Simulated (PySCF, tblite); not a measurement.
**C3H10B2N radical: geometry, infrared bands and EPR parameters**

What infrared bands and EPR parameters should C3H10B2N radical (`[CH2]BCBNC`) show?

The runs use tblite 0.8.0 and PySCF 2.14.0, with density-fitted response routines of our own; the level of theory stands in each step. All values are computed, except where a source is named. Atoms count from 0, in the outputs and in this text.

## 1. Starting geometry

16 atoms, charge 0, multiplicity 2; geometry from: force field or distance geometry start.

Bonds of the start (Å): C0–B1 1.60, B1–C2 1.57, C2–B3 1.60, B3–N4 1.55, N4–C5 1.47, C0–H6 1.11, C0–H7 1.11, B1–H8 1.18, C2–H9 1.11, C2–H10 1.11, B3–H11 1.17, N4–H12 1.05, C5–H13 1.11, C5–H14 1.11, C5–H15 1.10.

## 2. Optimising the geometry with GFN2-xTB

The job: settings as JSON, then the geometry in Å.

```
{"job": {"kind": "relax", "xc": "GFN2-xTB", "basis": "xTB"}, "charge": 0, "multiplicity": 2}
C      2.416800    -0.251200     1.226300
B      1.676500     0.058800    -0.159600
C      0.761100     1.331300    -0.301700
B     -0.744200     0.897500    -0.615300
N     -1.545400     0.120100     0.453000
C     -1.968200    -1.171400    -0.096900
H      2.064400    -1.224100     1.615600
H      3.511900    -0.272500     1.072500
H      1.821100    -0.694100    -1.056400
H      1.125000     1.952800    -1.140600
H      0.768800     1.937300     0.624200
H     -1.250500     1.183400    -1.633500
H     -2.409500     0.683300     0.655500
H     -2.543700    -1.715900     0.674200
H     -1.080600    -1.784800    -0.347800
H     -2.611100    -1.041400    -0.980800
```

On the command line:

```
> OMP_NUM_THREADS=1 python probes_run.py task.json out
```

This one command runs all jobs of the session in turn.

The program printed:

```text
step      E/eV     max force
  0    -456.37739    2.746
  1    -456.59875    1.831
  2    -456.72669    0.898
  3    -456.76385    0.651
  4    -456.81129    0.519
  5    -456.82714    0.616
  6    -456.86079    0.605
  7    -456.87997    0.423
  8    -456.89721    0.258
  9    -456.90893    0.250
 10    -456.92507    0.449
 11    -456.94306    0.488
 12    -456.96387    0.359
 13    -456.98865    0.441
 14    -457.02899    0.589
 15    -457.08642    0.881
 16    -457.13932    1.318
 17    -457.17264    1.768
 18    -457.25786    0.523
 19    -457.29552    0.518
 20    -457.36987    0.644
 21    -457.44463    0.899
 22    -457.54608    0.806
 23    -457.61853    0.590
 24    -457.68966    0.581
 25    -457.71053    1.416
 26    -457.80828    0.878
 27    -457.87058    0.732
 28    -457.94566    0.510
 29    -457.96859    0.520
 30    -458.02250    0.569
 31    -458.06272    0.433
 32    -458.08639    0.380
 33    -458.10659    0.473
 34    -458.12727    0.633
 35    -458.15707    0.541
 36    -458.20982    0.422
 37    -458.23237    0.358
 38    -458.26139    0.393
 39    -458.28348    0.377
 40    -458.30078    0.340
 41    -458.31199    0.299
 42    -458.32108    0.232
 43    -458.32910    0.255
 44    -458.33734    0.230
 45    -458.34536    0.218
 46    -458.35210    0.221
 47    -458.35816    0.216
 48    -458.36532    0.248
 49    -458.37438    0.213
 50    -458.38452    0.255
 51    -458.39598    0.273
 52    -458.40910    0.418
 53    -458.42474    0.384
 54    -458.43820    0.353
 55    -458.44704    0.202
 56    -458.45217    0.238
 57    -458.45624    0.212
 58    -458.45978    0.117
 59    -458.46209    0.099
 60    -458.46364    0.092
 61    -458.46486    0.084
 62    -458.46613    0.097
 63    -458.46702    0.071
 64    -458.46775    0.074
 65    -458.46870    0.078
 66    -458.47004    0.094
 67    -458.47163    0.111
 68    -458.47303    0.099
 69    -458.47418    0.104
 70    -458.47518    0.085
 71    -458.47611    0.069
 72    -458.47688    0.067
 73    -458.47754    0.097
 74    -458.47814    0.089
 75    -458.47872    0.062
 76    -458.47922    0.058
 77    -458.47966    0.060
 78    -458.48005    0.063
 79    -458.48048    0.054
 80    -458.48090    0.048
 81    -458.48133    0.058
 82    -458.48173    0.068
 83    -458.48206    0.048
 84    -458.48228    0.031
 85    -458.48243    0.046
 86    -458.48259    0.050
 87    -458.48284    0.056
 88    -458.48321    0.056
 89    -458.48360    0.048
 90    -458.48390    0.054
 91    -458.48418    0.057
 92    -458.48456    0.060
 93    -458.48515    0.071
 94    -458.48579    0.072
 95    -458.48630    0.080
 96    -458.48666    0.064
 97    -458.48708    0.052
 98    -458.48756    0.048
 99    -458.48793    0.036
100    -458.48811    0.033
101    -458.48824    0.029
102    -458.48837    0.027
103    -458.48849    0.026
104    -458.48858    0.020
105    -458.48866    0.022
106    -458.48874    0.021
107    -458.48883    0.018
108    -458.48887    0.013
109    -458.48889    0.011
110    -458.48892    0.011
111    -458.48895    0.014
112    -458.48898    0.014
113    -458.48901    0.014
114    -458.48905    0.017
115    -458.48911    0.021
116    -458.48918    0.020
117    -458.48925    0.019
118    -458.48934    0.025
119    -458.48946    0.031
120    -458.48961    0.032
121    -458.48976    0.027
122    -458.48990    0.026
123    -458.49005    0.027
124    -458.49028    0.037
125    -458.49061    0.047
126    -458.49088    0.084
127    -458.49093    0.066
128    -458.49138    0.030
129    -458.49153    0.028
130    -458.49169    0.026
131    -458.49181    0.023
132    -458.49196    0.022
133    -458.49208    0.026
134    -458.49219    0.032
135    -458.49228    0.025
136    -458.49235    0.016
137    -458.49241    0.014
138    -458.49245    0.015
139    -458.49248    0.011
140    -458.49249    0.011
141    -458.49251    0.010
```

The steps of the relaxation: (not every step is listed)

| step | energy from step 0 (eV) | largest force (eV/Å) |
| --- | --- | --- |
| 0 | 0.0000 | 2.7462 |
| 1 | -0.2214 | 1.8311 |
| 2 | -0.3493 | 0.8984 |
| 3 | -0.3865 | 0.6512 |
| 4 | -0.4339 | 0.5191 |
| 5 | -0.4497 | 0.6159 |
| 6 | -0.4834 | 0.6049 |
| 7 | -0.5026 | 0.4233 |
| 8 | -0.5198 | 0.2579 |
| 20 | -0.9925 | 0.6439 |
| 32 | -1.7090 | 0.3805 |
| 44 | -1.9599 | 0.2295 |
| 56 | -2.0748 | 0.2384 |
| 68 | -2.0956 | 0.0992 |
| 80 | -2.1035 | 0.0480 |
| 92 | -2.1072 | 0.0597 |
| 104 | -2.1112 | 0.0200 |
| 116 | -2.1118 | 0.0202 |
| 128 | -2.1140 | 0.0301 |
| 136 | -2.1150 | 0.0164 |
| 137 | -2.1150 | 0.0136 |
| 138 | -2.1151 | 0.0150 |
| 139 | -2.1151 | 0.0112 |
| 140 | -2.1151 | 0.0114 |
| 141 | -2.1151 | 0.0099 |

Close pairs (by a distance rule), those that changed most:

| bond | before (Å) | after (Å) | change (Å) |
| --- | --- | --- | --- |
| B3–N4 | 1.545 | 1.381 | -0.164 |
| C0–B1 | 1.602 | 1.490 | -0.112 |
| N4–H12 | 1.051 | 1.011 | -0.040 |
| C0–H7 | 1.106 | 1.080 | -0.026 |
| C0–H6 | 1.106 | 1.080 | -0.025 |
| N4–C5 | 1.466 | 1.443 | -0.023 |
| C2–H9 | 1.106 | 1.087 | -0.018 |
| C2–H10 | 1.107 | 1.089 | -0.017 |

The end geometry stands in the next job.

## 3. Infrared spectrum with GFN2-xTB

The job: settings as JSON, then the geometry in Å.

```
{"job": {"kind": "ir", "xc": "GFN2-xTB", "basis": "xTB"}, "charge": 0, "multiplicity": 2}
C      2.337794    -0.348103     0.888099
B      1.932360     0.446221    -0.305057
C      0.682375     1.423336    -0.216179
B     -0.519631     0.514767    -0.732137
N     -1.230118    -0.242766     0.178623
C     -2.349263    -1.118778    -0.073822
H      1.676171    -0.593340     1.706194
H      3.347144    -0.693280     1.058151
H      2.522789     0.375085    -1.318510
H      0.804383     2.295201    -0.854316
H      0.498347     1.767400     0.800815
H     -0.812563     0.467057    -1.866720
H     -0.965551    -0.236631     1.154121
H     -3.224998    -0.812910     0.506990
H     -2.105656    -2.151715     0.193732
H     -2.601182    -1.082599    -1.131395
```

The program printed:

```text
mode    cm-1     km/mol
  1      57.5      0.71
  2      76.0      0.88
  3     138.1      0.89
  4     165.6      0.58
  5     225.6      4.35
  6     245.0      2.65
  7     308.5      0.43
  8     383.7      6.89
  9     452.3      0.58
 10     639.7     19.97
 11     652.9     84.78
 12     746.2     31.82
 13     767.7     41.70
 14     797.0      4.89
 15     810.4     22.97
 16     886.8     14.12
 17     950.4     29.90
 18     983.4      5.37
 19    1015.0     46.37
 20    1022.7     34.05
 21    1091.2     22.45
 22    1105.3     94.66
 23    1110.1      0.13
 24    1124.2     85.88
 25    1202.5      5.62
 26    1293.8     31.45
 27    1412.4     18.09
 28    1437.5      2.50
 29    1464.5    131.14
 30    1481.7      4.77
 31    1490.5      3.94
 32    1503.7     60.95
 33    2582.1    121.35
 34    2609.5    194.57
 35    2931.7     42.35
 36    2955.2     69.01
 37    2990.2     60.82
 38    3017.2     49.98
 39    3038.0     22.08
 40    3066.3     36.55
 41    3084.0     57.30
 42    3421.9      8.05
```

Which atoms move in the most intense modes:

| cm⁻¹ | km/mol | atoms |
| --- | --- | --- |
| 653 | 84.8 | H12 35 %, H8 16 %, B3 15 %, N4 11 % |
| 1105 | 94.7 | H10 47 %, C2 11 % |
| 1124 | 85.9 | H15 23 %, H11 20 %, B3 12 %, N4 12 % |
| 1464 | 131.1 | N4 29 %, B3 19 %, H13 16 %, H14 15 % |
| 1504 | 61.0 | H13 30 %, H14 29 %, N4 17 % |
| 2582 | 121.3 | H8 91 % |
| 2610 | 194.6 | H11 90 % |
| 2955 | 69.0 | H13 51 %, H14 45 % |

## 4. g tensor and hyperfine couplings: B3LYP/pcH-1

Settings changed since step 3:

```diff
@@ -1,2 +1,2 @@
-{"job": {"kind": "ir", "xc": "GFN2-xTB", "basis": "xTB"}, "charge": 0, "multiplicity": 2}
+{"job": {"kind": "epr", "basis": "pcH-1"}, "charge": 0, "multiplicity": 2}
 C      2.337794    -0.348103     0.888099
```

With the program's defaults for keys left out, this is: UKS B3LYP, pcH-1 on B C H N, non-relativistic, mean-field spin-orbit, GIAO.

The program printed:

```text
UKS, coarse grid
  cycle   1  E = -224.73642563  |g| = 3.61e-01
  cycle   2  E = -224.71413341  |g| = 4.22e-01
  cycle   3  E = -224.80818488  |g| = 5.73e-02
  cycle   4  E = -224.80957829  |g| = 2.76e-02
  cycle   5  E = -224.80997512  |g| = 7.18e-03
  cycle   6  E = -224.81000222  |g| = 3.73e-03
  cycle   7  E = -224.81001060  |g| = 1.36e-03
  cycle   8  E = -224.81001197  |g| = 4.42e-04
UKS, final grid
  cycle   1  E = -224.81003055  |g| = 5.11e-04
  cycle   2  E = -224.81003045  |g| = 7.05e-04
  cycle   3  E = -224.81003070  |g| = 1.03e-04
  cycle   4  E = -224.81003070  |g| = 2.53e-05
E = -224.81003070 Eh   <S^2> = 0.7537 (exact 0.7500)
g shifts (ppm)      1          2          3
  rmc          -126       -126       -126
  gc             21         22         24
  oz_so           8        520        723
  total         -97        416        621
hyperfine (MHz)  atom isotope    a_iso     a_fc   dipolar eigenvalues
    0   13C      54.78      54.78    -66.13    -65.45    131.57
    1   11B     -20.50     -20.50    -11.47     -2.67     14.14
    2   13C       6.10       6.10     -5.96     -4.89     10.85
    3   11B      19.53      19.53     -2.68     -1.78      4.46
    4   14N       0.96       0.96     -1.44     -1.19      2.63
    5   13C       0.07       0.07     -0.31     -0.14      0.45
    6    1H     -41.21     -41.21    -31.51     -2.27     33.79
    7    1H     -41.94     -41.94    -31.76     -2.25     34.00
    8    1H      19.54      19.54     -7.02     -3.66     10.68
    9    1H      -3.22      -3.22     -3.86     -1.86      5.72
   10    1H       4.93       4.93     -4.25     -1.57      5.82
   11    1H       3.05       3.05     -1.41     -1.16      2.57
   12    1H      -1.25      -1.25     -2.56     -0.00      2.57
   13    1H       1.99       1.99     -0.63     -0.59      1.22
   14    1H       4.52       4.52     -0.86     -0.58      1.44
   15    1H       0.08       0.08     -0.67     -0.62      1.30
```

Wall time 1.7 min (1 thread of Intel Xeon at 2.50GHz, shared host); peak memory 0.98 GiB.

Principal g values 2.00222, 2.00274, 2.00294; g(iso) = 2.00263, against 2.00232 for a free electron.

Hyperfine couplings; where a row names several nuclei, a(iso) is their mean (it holds for fast rotation or exchange) and the dipolar term the largest among them:

| nuclei | isotope | a(iso) (MHz) | a(iso) (G, at g = 2.0023) | largest dipolar term (MHz) |
| --- | --- | --- | --- | --- |
| C0 | 13C | 54.8 | 19.5 | 131.6 |
| H6, H7 | 1H | -41.6 | -14.8 | 34.0 |
| B1 | 11B | -20.5 | -7.3 | 14.1 |
| H8 | 1H | 19.5 | 7.0 | 10.7 |
| B3 | 11B | 19.5 | 7.0 | 4.5 |
| C2 | 13C | 6.1 | 2.2 | 10.9 |
| H11 | 1H | 3.1 | 1.1 | 2.6 |
| H13, H14, H15 | 1H | 2.2 | 0.8 | 1.4 |
| H12 | 1H | -1.2 | -0.4 | 2.6 |
| N4 | 14N | 1.0 | 0.3 | 2.6 |
| H9, H10 | 1H | 0.9 | 0.3 | 5.8 |
| C5 | 13C | 0.1 | 0.0 | 0.5 |

Mulliken spin populations:

C0 0.90; B1 0.10; C2 0.03; B3 0.01; N4 0.02; C5 0.00; H6 -0.03; H7 -0.03; H8 0.01; H9 0.00; H10 0.00; H11 0.00; H12 0.00; H13 0.00; H14 0.00; H15 0.00

In first order the couplings over 0.8 MHz of 1H, 11B, 14N give 3996 distinct lines over 84.6 G, if the averaged nuclei exchange fast.

The fields below are evaluated on a grid from the run's orbitals.

ELF in a plane through or near 5 of the atoms.

Values, 10 rows by 14 columns:
```
0.00 0.00 0.00 0.00 0.00 0.00 0.00 0.00 0.00 0.00 0.00 0.00 0.00 0.00
0.00 0.00 0.00 0.00 0.00 0.00 0.00 0.00 0.00 0.00 0.00 0.00 0.00 0.00
0.00 0.00 0.21 0.74 0.15 0.20 0.07 0.00 0.00 0.12 0.29 0.01 0.00 0.00
0.00 0.00 0.90 1.00 0.78 0.74 0.20 0.01 0.02 0.79 0.99 0.31 0.00 0.00
0.00 0.00 0.08 0.42 0.77 0.86 0.06 0.42 0.69 0.52 0.52 0.19 0.01 0.00
0.00 0.00 0.01 0.21 0.08 0.13 0.44 0.41 0.74 0.33 0.96 0.52 0.02 0.00
0.00 0.00 0.03 0.35 0.52 0.53 0.56 0.22 0.75 0.03 0.72 0.43 0.00 0.00
0.00 0.00 0.00 0.01 0.02 0.29 0.07 0.77 0.99 0.47 0.00 0.00 0.00 0.00
0.00 0.00 0.00 0.00 0.00 0.08 0.01 0.03 0.36 0.04 0.00 0.00 0.00 0.00
0.00 0.00 0.00 0.00 0.00 0.00 0.00 0.00 0.00 0.00 0.00 0.00 0.00 0.00
```
The map spans 11.7 Å across and 9.4 Å up, centred on the molecule. Atoms in the plane (x, y in Å): C0 (-2.2, 1.2), B1 (-1.9, -0.2), C5 (2.6, 0.4), H7 (-3.1, 1.7), H14 (2.6, 1.4).

On the surface of density 0.002 e/bohr³ the electrostatic potential runs from -0.54 to 1.65 V.

The spin density lies nearest to C0 58 %; B1 12 %; H6, H7 about 9 % each.

## 5. What came out

| quantity | value |
| --- | --- |
| strongest single infrared mode (GFN2-xTB) | 2610 cm⁻¹, 195 km/mol |
| zero-point energy (GFN2-xTB) | 81.1 kcal/mol |
| g(iso) (B3LYP) | 2.00263 |
| ⟨S²⟩ | 0.754 (exact 0.75) |
| largest a(iso) (averaged by class) | 13C on C0, 54.8 MHz |
| surface potential, least and greatest | -0.54 V and 1.65 V |

What this shows: Relaxing lowered the energy by 2.115 eV in 141 steps; the close pair that moved most is B3–N4, from 1.545 to 1.381 Å. All 42 modes are real, so the xTB geometry is a minimum. The strongest single mode, at 2610 cm⁻¹, moves mainly H11. Unscaled tight-binding wavenumbers are off by several per cent, some by more. Its intensities can rank the bands wrongly. C0 carries the largest spin population, 0.90 e. The isotropic g lies 0.3 ppt above the free-electron value.
